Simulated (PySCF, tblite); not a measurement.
# C₂H₅Se₂ radical: geometry, infrared bands and EPR parameters

Wanted: the infrared bands and EPR parameters of C₂H₅Se₂ radical (`[CH2][Se][Se]C`), by calculation.

Programs: tblite 0.8.0 and PySCF 2.14.0, with density-fitted response routines of our own. Each step states its level of theory. These are calculated values for one molecule in the gas phase, unless marked as measured. Atoms are numbered from 0 throughout.

## (1) The molecule as given

9 atoms, charge 0, multiplicity 2; geometry from: force field or distance geometry start.

Bonds of the start (Å): C0–Se1 1.96, Se1–Se2 2.38, Se2–C3 1.95, C0–H4 1.09, C0–H5 1.10, C3–H6 1.09, C3–H7 1.12, C3–H8 1.11.

## (2) Geometry optimisation with GFN2-xTB

What the job is given:

```
{"job": {"kind": "relax", "xc": "GFN2-xTB", "basis": "xTB"}, "charge": 0, "multiplicity": 2}
C      2.019700    -0.257200    -0.386200
Se     1.200800     1.269900     0.539300
Se    -0.848400     1.627000    -0.608900
C     -1.727600    -0.111700    -0.639300
H      3.074700    -0.051700    -0.559600
H      1.832900    -1.206400     0.131700
H     -2.667900    -0.060000    -1.197400
H     -1.853000    -0.386300     0.440800
H     -1.017600    -0.817700    -1.114500
```

Run with:

```bash
$ OMP_NUM_THREADS=1 python probes_run.py task.json out
```

The driver reads the jobs from task.json and runs them one after another.

**Question.** This job is followed by: GFN2-xTB harmonic vibrations, gas phase; UKS B3LYP, def2-TZVP-core on Se, pcH-1 on C H, non-relativistic, mean-field spin-orbit, GIAO. Predict these results of the whole session: strongest single infrared mode (GFN2-xTB); zero-point energy (GFN2-xTB); g(iso) (B3LYP); ⟨S²⟩; largest a(iso) (averaged by class); potential on the surface of density 0.002 e/bohr³, 1st and 99th percentile.

**Answer**, as computed:

| quantity | value |
| --- | --- |
| strongest single infrared mode (GFN2-xTB) | 731 cm⁻¹, 44 km/mol |
| zero-point energy (GFN2-xTB) | 37.0 kcal/mol |
| g(iso) (B3LYP) | 2.01084 |
| ⟨S²⟩ | 0.762 (exact 0.75) |
| largest a(iso) (averaged by class) | 13C on C0, 97.5 MHz |
| potential on the surface of density 0.002 e/bohr³, 1st and 99th percentile | -0.74 V and 0.98 V |

In words: Relaxing lowered the energy by 0.464 eV in 127 steps; the close pair that moved most is C0–Se1, from 1.964 to 1.809 Å. No mode is imaginary among the 21: a minimum at this level. The strongest single mode, at 731 cm⁻¹, moves mainly C0. GFN2-xTB is a fitted tight-binding method: band positions and strengths are rough. Its intensities can rank the bands wrongly. C0 carries the largest spin population, 0.82 e. The isotropic g lies 8.5 ppt above the free-electron value. The hyperfine terms hold no scalar relativity, which the heavier nuclei need. The conformer search found further structures of the same energy, which may be mirror or relabelled copies of this one.

Wall times with 9 atoms in the input: PySCF, 3.3 min, on one thread of Arm Neoverse V1. The hosts were shared with other jobs.
